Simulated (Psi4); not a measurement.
# CH2Se (methaneselone): MP2/6-31G(d) (spherical functions, sweep point 8), part 2 of 2

Psi4 1.11. Earlier steps stand in the parts before.

### Step 3. The doublet cation, same level

File job.inp:

```
memory 1600 MB

molecule {
  1 2
  C     -0.129440    -0.027430    -0.068180
  Se     1.384110     0.293380     0.729180
  H     -0.586530    -1.013730    -0.053570
  H     -0.668140     0.747780    -0.607410
  units angstrom
  symmetry c1
}

set basis 6-31G*
set reference uhf
set puream true
set scf_type pk
set num_frozen_docc 10
set mp2_type conv
set maxiter 100
set soscf true
set soscf_start_convergence 0.001

energy("mp2")
print_variables()
```

The run is started by

```bash
$ psi4 job.inp job.out -n 1
```

job.out:

```text
Psi4 1.11 release

   => Loading Basis Set <=

    Name: 6-31G*
    Role: ORBITAL
    Keyword: BASIS

         ---------------------------------------------------------
                                   SCF
                              UHF Reference
                        1 Threads,   1525 MiB Core
         ---------------------------------------------------------

  ==> Geometry <==

    Molecular point group: c1
    Full point group: C1

    Geometry (in Angstrom), charge = 1, multiplicity = 2:

       Center              X                  Y                   Z               Mass
    ------------   -----------------  -----------------  -----------------  -----------------
         C           -1.277028595215    -0.270676990300    -0.672756856354    12.000000000000
         SE           0.236521404785     0.050133009700     0.124603143646    79.916521800000
         H           -1.734118595215    -1.256976990300    -0.658146856354     1.007825032230
         H           -1.815728595215     0.504533009700    -1.211986856354     1.007825032230

  Running in c1 symmetry.

  Rotational constants: A =      9.79227  B =      0.41945  C =      0.40222 [cm^-1]
  Rotational constants: A = 293564.79030  B =  12574.71735  C =  12058.20931 [MHz]
  Nuclear repulsion =   82.595050733865449

  Charge       = 1
  Multiplicity = 2
  Electrons    = 41
  Nalpha       = 21
  Nbeta        = 20

  ==> Algorithm <==

  SCF Algorithm Type is PK.
  DIIS enabled.
  MOM disabled.
  Fractional occupation disabled.
  Guess Type is SAD.
  Energy threshold   = 1.00e-08
  Density threshold  = 1.00e-08
  Integral threshold = 1.00e-12

  ==> Primary Basis <==

  Basis Set: 6-31G*
    Blend: 6-31G*
    Number of shells: 22
    Number of basis functions: 50
    Number of Cartesian functions: 54
    Spherical Harmonics?: true
    Max angular momentum: 2

  ==> Integral Setup <==

  Using in-core PK algorithm.
   Calculation information:
      Number of atoms:                   4
      Number of AO shells:              22
      Number of primitives:             66
      Number of atomic orbitals:        54
      Number of basis functions:        50

      Integral cutoff                 1.00e-12
      Number of threads:                 1

  Performing in-core PK
  Using 1626900 doubles for integral storage.
  We computed 31311 shell quartets total.
  Whereas there are 32131 unique shell quartets.

  ==> DiskJK: Disk-Based J/K Matrices <==

    J tasked:                  Yes
    K tasked:                  Yes
    wK tasked:                  No
    Memory [MiB]:             1144
    Schwarz Cutoff:          1E-12

  Minimum eigenvalue in the overlap matrix is 2.2900527279E-02.
  Reciprocal condition number of the overlap matrix is 5.5994794648E-03.
    Using symmetric orthogonalization.

  ==> Pre-Iterations <==

  SCF Guess: Superposition of Atomic Densities via on-the-fly atomic UHF (no occupation information).

   -------------------------
    Irrep   Nso     Nmo
   -------------------------
     A         50      50
   -------------------------
    Total      50      50
   -------------------------

  ==> Iterations <==

                        Total Energy        Delta E     RMS |[F,P]|

   @UHF iter SAD: -2435.16892726327296   -2.43517e+03   0.00000e+00
   @UHF iter   1: -2437.77205829931063   -2.60313e+00   3.27877e-02 ADIIS/DIIS
   @UHF iter   2: -2438.01599483499695   -2.43937e-01   2.01633e-02 ADIIS/DIIS
   @UHF iter   3: -2438.22655852936350   -2.10564e-01   2.40143e-03 ADIIS/DIIS
   @UHF iter   4: -2438.23553556429670   -8.97703e-03   6.62491e-04 ADIIS/DIIS
   @UHF iter   5: -2438.23763480077605   -2.09924e-03   3.08503e-04 SOSCF, nmicro=5
   @UHF iter   6: -2438.23185621800076    5.77858e-03   9.15699e-04 SOSCF, nmicro=5
   @UHF iter   7: -2438.23415026813973   -2.29405e-03   2.20602e-04 SOSCF, nmicro=5
   @UHF iter   8: -2438.23593501746200   -1.78475e-03   8.67757e-04 SOSCF, nmicro=5
   @UHF iter   9: -2438.24187392064141   -5.93890e-03   9.17054e-04 SOSCF, nmicro=5
   @UHF iter  10: -2438.24403411419280   -2.16019e-03   2.97736e-04 SOSCF, nmicro=5
   @UHF iter  11: -2438.24426036584737   -2.26252e-04   4.36531e-05 SOSCF, nmicro=5
   @UHF iter  12: -2438.24426611291892   -5.74707e-06   8.92935e-06 SOSCF, nmicro=5
   @UHF iter  13: -2438.24426629625941   -1.83340e-07   9.77051e-07 SOSCF, nmicro=5
   @UHF iter  14: -2438.24426630051494   -4.25553e-09   2.50721e-07 SOSCF, nmicro=5
   @UHF iter  15: -2438.24426630062044   -1.05501e-10   2.49705e-08 SOSCF, nmicro=5
   @UHF iter  16: -2438.24426630062317   -2.72848e-12   6.34204e-09 SOSCF, nmicro=conv
  Energy and wave function converged.

  ==> Post-Iterations <==

   @Spin Contamination Metric:   3.936587856E-01
   @S^2 Expected:                7.500000000E-01
   @S^2 Observed:                1.143658786E+00
   @S   Expected:                5.000000000E-01
   @S   Observed:                5.000000000E-01

    Orbital Energies [Eh]
    ---------------------

    Alpha Occupied:

       1A   -461.176698     2A    -61.011242     3A    -54.618601
       4A    -54.616455     5A    -54.613299     6A    -11.550735
       7A     -9.265359     8A     -7.002954     9A     -6.996303
      10A     -6.989933    11A     -2.961838    12A     -2.960716
      13A     -2.958705    14A     -2.956731    15A     -2.954730
      16A     -1.327544    17A     -1.083683    18A     -0.889803
      19A     -0.803748    20A     -0.713373    21A     -0.697487

    Alpha Virtual:

      22A     -0.155446    23A     -0.057783    24A      0.055766
      25A      0.065088    26A      0.101497    27A      0.164781
      28A      0.187372    29A      0.239302    30A      0.382660
      31A      0.399147    32A      0.404365    33A      0.477231
      34A      0.507309    35A      0.612262    36A      0.813321
      37A      0.845773    38A      0.916924    39A      0.949028
      40A      0.962283    41A      1.685255    42A      1.853285
      43A      2.096060    44A      2.202873    45A      2.258293
      46A      4.445601    47A      4.447661    48A      4.539624
      49A      4.571759    50A      4.667430

    Beta Occupied:

       1A   -461.170301     2A    -61.008125     3A    -54.611449
       4A    -54.609348     5A    -54.608024     6A    -11.566690
       7A     -9.252589     8A     -6.986058     9A     -6.978105
      10A     -6.975634    11A     -2.952997    12A     -2.950556
      13A     -2.950311    14A     -2.948299    15A     -2.948217
      16A     -1.300187    17A     -1.028124    18A     -0.872966
      19A     -0.779388    20A     -0.678752

    Beta Virtual:

      21A     -0.251605    22A     -0.224012    23A     -0.042497
      24A      0.065482    25A      0.070914    26A      0.115777
      27A      0.204729    28A      0.244828    29A      0.250269
      30A      0.431031    31A      0.459882    32A      0.519394
      33A      0.526890    34A      0.539519    35A      0.554974
      36A      0.815488    37A      0.829038    38A      0.926690
      39A      0.956858    40A      0.971249    41A      1.628364
      42A      1.807417    43A      2.056169    44A      2.187027
      45A      2.253467    46A      4.475464    47A      4.477697
      48A      4.552587    49A      4.591008    50A      4.680027

    Final Occupation by Irrep:
              A
    DOCC [    20 ]
    SOCC [     1 ]
    NA   [    21 ]
    NB   [    20 ]

  @UHF Final Energy: -2438.24426630062317

   => Energetics <=

    Nuclear Repulsion Energy =             82.5950507338654489
    One-Electron Energy =               -3546.3525795252298849
    Two-Electron Energy =                1025.5132624907414538
    Total Energy =                      -2438.2442663006231669

  UHF NO Occupations:
  HONO-2 :   19  A 1.9952997
  HONO-1 :   20  A 1.7890419
  HONO-0 :   21  A 1.0000000
  LUNO+0 :   22  A 0.2109581
  LUNO+1 :   23  A 0.0047003
  LUNO+2 :   24  A 0.0015759
  LUNO+3 :   25  A 0.0010581

Computation Completed

Properties will be evaluated at   0.000000,   0.000000,   0.000000 [a0]

Properties computed using the SCF density matrix

 Multipole Moments:

 ------------------------------------------------------------------------------------
     Multipole            Electronic (a.u.)      Nuclear  (a.u.)        Total (a.u.)
 ------------------------------------------------------------------------------------

 L = 1.  Multiply by 2.5417464519 to convert [e a0] to [Debye]
 Dipole X            :          5.0958016           -5.9909817           -0.8951801
 Dipole Y            :          1.0801172           -1.2698650           -0.1897478
 Dipole Z            :          2.6845570           -3.1561600           -0.4716030
 Magnitude           :                                                    1.0294470

 ------------------------------------------------------------------------------------

	total time  =          3 seconds =       0.05 minutes
 MINTS: Wrapper to libmints.

   Calculation information:
      Number of threads:                 1
      Number of atoms:                   4
      Number of AO shells:              22
      Number of SO shells:              22
      Number of primitives:             66
      Number of atomic orbitals:        54
      Number of basis functions:        50

      Number of irreps:                  1
      Integral cutoff                 1.00e-12
      Number of functions per irrep: [  50 ]

 OEINTS: Overlap, kinetic, potential, dipole, and quadrupole integrals
         stored in file 35.

      Computing two-electron integrals...done
      Computed 677607 non-zero two-electron integrals.
        Stored in file 33.

  Module OCC Options:
  ----------------------------------------------------------------------------
  ACTIVE                        => (empty)
  BASIS_RELATIVISTIC            => (empty)
  BENCH                         => (empty)
  CACHELEVEL                    => (empty)
  CCL_ENERGY                    => (empty)
  CC_MAXITER                    => (empty)
  CC_TYPE                       => (empty)
  CEPA_OS_SCALE                 => (empty)
  CEPA_SOS_SCALE                => (empty)
  CEPA_SS_SCALE                 => (empty)
  CEPA_TYPE                     => (empty)
  CI_TYPE                       => (empty)
  CUBEPROP_BASIS_FUNCTIONS      => (empty)
  CUBEPROP_FILEPATH             => (empty)
  CUBEPROP_ISOCONTOUR_THRESHOLD => (empty)
  CUBEPROP_ORBITALS             => (empty)
  CUBEPROP_TASKS                => (empty)
  CUBIC_BASIS_TOLERANCE         => (empty)
  CUBIC_BLOCK_MAX_POINTS        => (empty)
  CUBIC_GRID_OVERAGE            => (empty)
  CUBIC_GRID_SPACING            => (empty)
  CUTOFF                        => (empty)
  DDX                           => (empty)
  DEBUG                         => (empty)
  DERTYPE                       => (empty)
  DF_BASIS_CC                   => (empty)
  DIE_IF_NOT_CONVERGED          => (empty)
  DIIS_MAX_VECS                 => (empty)
  DIIS_MIN_VECS                 => (empty)
  DKH_ORDER                     => (empty)
  DOCC                          => (empty)
  DO_DIIS                       => (empty)
  DO_LEVEL_SHIFT                => (empty)
  DO_SCS                        => (empty)
  DO_SOS                        => (empty)
  E3_SCALE                      => (empty)
  EA_POLES                      => (empty)
  EKT_EA                        => (empty)
  EKT_IP                        => (empty)
  EP_EA_POLES                   => (empty)
  EP_IP_POLES                   => (empty)
  EP_MAXITER                    => (empty)
  EXTERNAL_POTENTIAL_SYMMETRY   => (empty)
  E_CONVERGENCE                 => 1e-06           !
  FREEZE_CORE                   => (empty)
  FREEZE_CORE_POLICY            => (empty)
  FROZEN_DOCC                   => (empty)
  FROZEN_UOCC                   => (empty)
  INTEGRAL_PACKAGE              => (empty)
  IP_POLES                      => (empty)
  LEVEL_SHIFT                   => (empty)
  LITERAL_CFOUR                 => (empty)
  LS_THC_BASIS_TOLERANCE        => (empty)
  LS_THC_DF                     => (empty)
  LS_THC_PRUNING_SCHEME         => (empty)
  LS_THC_RADIAL_POINTS          => (empty)
  LS_THC_SPHERICAL_POINTS       => (empty)
  LS_THC_S_EPSILON              => (empty)
  LS_THC_WEIGHTS_TOLERANCE      => (empty)
  MAT_NUM_COLUMN_PRINT          => (empty)
  MAX_MOGRAD_CONVERGENCE        => (empty)
  MAX_RADIAL_MOMENT             => (empty)
  MBIS_D_CONVERGENCE            => (empty)
  MBIS_MAXITER                  => (empty)
  MBIS_PRUNING_SCHEME           => (empty)
  MBIS_RADIAL_POINTS            => (empty)
  MBIS_SPHERICAL_POINTS         => (empty)
  MOGRAD_DAMPING                => (empty)
  MOLDEN_WITH_VIRTUAL           => (empty)
  MO_MAXITER                    => (empty)
  MO_READ                       => (empty)
  MO_STEP_MAX                   => (empty)
  MO_WRITE                      => (empty)
  MP2_OS_SCALE                  => (empty)
  MP2_SOS_SCALE                 => (empty)
  MP2_SOS_SCALE2                => (empty)
  MP2_SS_SCALE                  => (empty)
  MP2_TYPE                      => CONV            !
  MP_TYPE                       => (empty)
  NAT_ORBS                      => (empty)
  NUM_FROZEN_DOCC               => 10              !
  NUM_FROZEN_UOCC               => (empty)
  NUM_GPUS                      => (empty)
  OCC_ORBS_PRINT                => (empty)
  OEPROP                        => (empty)
  OPT_METHOD                    => (empty)
  ORBITAL_OPTIMIZER_PACKAGE     => (empty)
  ORB_OPT                       => FALSE           !
  ORB_RESP_SOLVER               => (empty)
  ORTH_TYPE                     => (empty)
  OS_SCALE                      => (empty)
  PARENT_SYMMETRY               => (empty)
  PCG_BETA_TYPE                 => (empty)
  PCG_CONVERGENCE               => (empty)
  PCG_MAXITER                   => (empty)
  PCM                           => (empty)
  PE                            => (empty)
  PRINT                         => (empty)
  PRINT_NOONS                   => (empty)
  PROPERTIES                    => (empty)
  PROPERTIES_ORIGIN             => (empty)
  PUREAM                        => TRUE            !
  QC_MODULE                     => (empty)
  RAS1                          => (empty)
  RAS2                          => (empty)
  RAS3                          => (empty)
  RAS4                          => (empty)
  RELATIVISTIC                  => (empty)
  RELAXED                       => (empty)
  REMP_A                        => (empty)
  RESTRICTED_DOCC               => (empty)
  RESTRICTED_UOCC               => (empty)
  RMS_MOGRAD_CONVERGENCE        => (empty)
  R_CONVERGENCE                 => (empty)
  SCF_TYPE                      => PK              !
  SCREENING                     => (empty)
  SCS_TYPE                      => (empty)
  SOCC                          => (empty)
  SOS_TYPE                      => (empty)
  SPIN_SCALE_TYPE               => NONE            !
  SS_SCALE                      => (empty)
  SYMMETRIZE                    => (empty)
  TPDM_ABCD_TYPE                => (empty)
  WFN                           => (empty)
  WFN_TYPE                      => OMP2            !
  WRITER_FILE_LABEL             => (empty)
  ZORA_BASIS_TOLERANCE          => (empty)
  ZORA_NR_DEBUG                 => (empty)
  ZORA_PRUNING_SCHEME           => (empty)
  ZORA_RADIAL_POINTS            => (empty)
  ZORA_SPHERICAL_POINTS         => (empty)

 ==============================================================================
 ==============================================================================
 ==============================================================================

                             MP2

 ==============================================================================
 ==============================================================================
 ==============================================================================

	MO spaces per irreps...

	IRREP   FC   AOCC  BOCC  AVIR    BVIR  FV
	==========================================
	   A    10    11    10    29     30     0
	==========================================

	Computing MP2 energy using SCF MOs (Canonical MP2)...
	==============================================================================
	Nuclear Repulsion Energy (a.u.)    :    82.59505073386545
	SCF Energy (a.u.)                  : -2438.24426630062317
	REF Energy (a.u.)                  : -2438.24426630062317
	Alpha-Alpha Contribution (a.u.)    :    -0.05059714009157
	Alpha-Beta Contribution (a.u.)     :    -0.23677538425424
	Beta-Beta Contribution (a.u.)      :    -0.04976907894679
	Scaled_SS Correlation Energy (a.u.):    -0.03345540634612
	Scaled_OS Correlation Energy (a.u.):    -0.28413046110508
	SCS-MP2 Total Energy (a.u.)        : -2438.56185216807444
	SOS-MP2 Total Energy (a.u.)        : -2438.52839676172835
	SCSN-MP2 Total Energy (a.u.)       : -2438.42091084613048
	SCS-MP2-VDW Total Energy (a.u.)    : -2438.59752190198788
	SOS-PI-MP2 Total Energy (a.u.)     : -2438.57575183857898
	MP2 Correlation Energy (a.u.)      :    -0.33714160329260
	MP2 Total Energy (a.u.)            : -2438.58140790391599
	==============================================================================

	total time  =          0 seconds =       0.00 minutes

  Variable Map:
  ----------------------------------------------------------------------------
  "CURRENT CORRELATION ENERGY"           =>      -0.337141603293
  "CURRENT ENERGY"                       =>   -2438.581407903916
  "CURRENT REFERENCE ENERGY"             =>   -2438.244266300623
  "DD SOLVATION ENERGY"                  =>       0.000000000000
  "HF KINETIC ENERGY"                    =>    2437.631101503853
  "HF POTENTIAL ENERGY"                  =>   -4875.875367804476
  "HF TOTAL ENERGY"                      =>   -2438.244266300623
  "HF VIRIAL RATIO"                      =>       2.000251541259
  "MP2 CORRELATION ENERGY"               =>      -0.337141603293
  "MP2 DOUBLES ENERGY"                   =>      -0.337141603293
  "MP2 OPPOSITE-SPIN CORRELATION ENERGY" =>      -0.236775384254
  "MP2 SAME-SPIN CORRELATION ENERGY"     =>      -0.100366219038
  "MP2 SINGLES ENERGY"                   =>       0.000000000000
  "MP2 TOTAL ENERGY"                     =>   -2438.581407903916
  "NUCLEAR REPULSION ENERGY"             =>      82.595050733865
  "ONE-ELECTRON ENERGY"                  =>   -3546.352579525230
  "PCM POLARIZATION ENERGY"              =>       0.000000000000
  "PE ENERGY"                            =>       0.000000000000
  "SCF ITERATION ENERGY"                 =>   -2438.244266300623
  "SCF ITERATIONS"                       =>      16.000000000000
  "SCF TOTAL ENERGY"                     =>   -2438.244266300623
  "SCS(N)-MP2 CORRELATION ENERGY"        =>      -0.176644545507
  "SCS(N)-MP2 TOTAL ENERGY"              =>   -2438.420910846130
  "SCS-MP2 CORRELATION ENERGY"           =>      -0.317585867451
  "SCS-MP2 TOTAL ENERGY"                 =>   -2438.561852168074
  "SCS-MP2-VDW CORRELATION ENERGY"       =>      -0.353255601365
  "SCS-MP2-VDW TOTAL ENERGY"             =>   -2438.597521901988
  "SOS-MP2 CORRELATION ENERGY"           =>      -0.284130461105
  "SOS-MP2 TOTAL ENERGY"                 =>   -2438.528396761728
  "SOS-PI-MP2 CORRELATION ENERGY"        =>      -0.331485537956
  "SOS-PI-MP2 TOTAL ENERGY"              =>   -2438.575751838579
  "TWO-ELECTRON ENERGY"                  =>    1025.513262490741

  Array Variable Map:
  ----------------------------------------------------------------------------
  "CURRENT DIPOLE"                       =>      -0.895180115187 ... -0.471602999100 1 by 3
  "SCF DIPOLE"                           =>      -0.895180115187 ... -0.471602999100 1 by 3
  "SCF TOTAL ENERGIES"                   =>   -2435.168927263273 ... -2438.244266300623 1 by 17

    Psi4 run time: 0:00:03.18
```

Wall time 4.8 s (1 thread of Intel Xeon at 2.70GHz, shared host); peak memory 0.21 GiB.

### Step 4. Outcome

This closing draws on all 2 parts.

Level: MP2/6-31G* (spherical functions, sweep point 8), 10 core orbitals frozen.

```
                                                                  quantity           value
                                               singlet CH2Se: total energy  -2438.90847 Eh
                        singlet CH2Se: HOMO energy (Hartree–Fock orbitals)        -8.93 eV
                        singlet CH2Se: LUMO energy (Hartree–Fock orbitals)         1.09 eV
                      singlet CH2Se: HOMO–LUMO gap (Hartree–Fock orbitals)        10.02 eV
               singlet CH2Se: correlation energy (10 core orbitals frozen)      -384.6 mEh
                                              doublet cation: total energy  -2438.58141 Eh
doublet cation: HOMO energy (Hartree–Fock orbitals) (highest over α and β)       -18.47 eV
 doublet cation: LUMO energy (Hartree–Fock orbitals) (lowest over α and β)        -6.85 eV
              doublet cation: correlation energy (10 core orbitals frozen)      -337.1 mEh
                         doublet cation: ⟨S²⟩ of the reference determinant           1.144
                        vertical ionisation energy (to the doublet cation)        8.900 eV
```

What this shows: The vertical ionisation energy comes to 8.90 eV (205 kcal/mol). ⟨S²⟩ (doublet cation) is 1.14 where a pure doublet has 0.75: the reference is spin-contaminated.
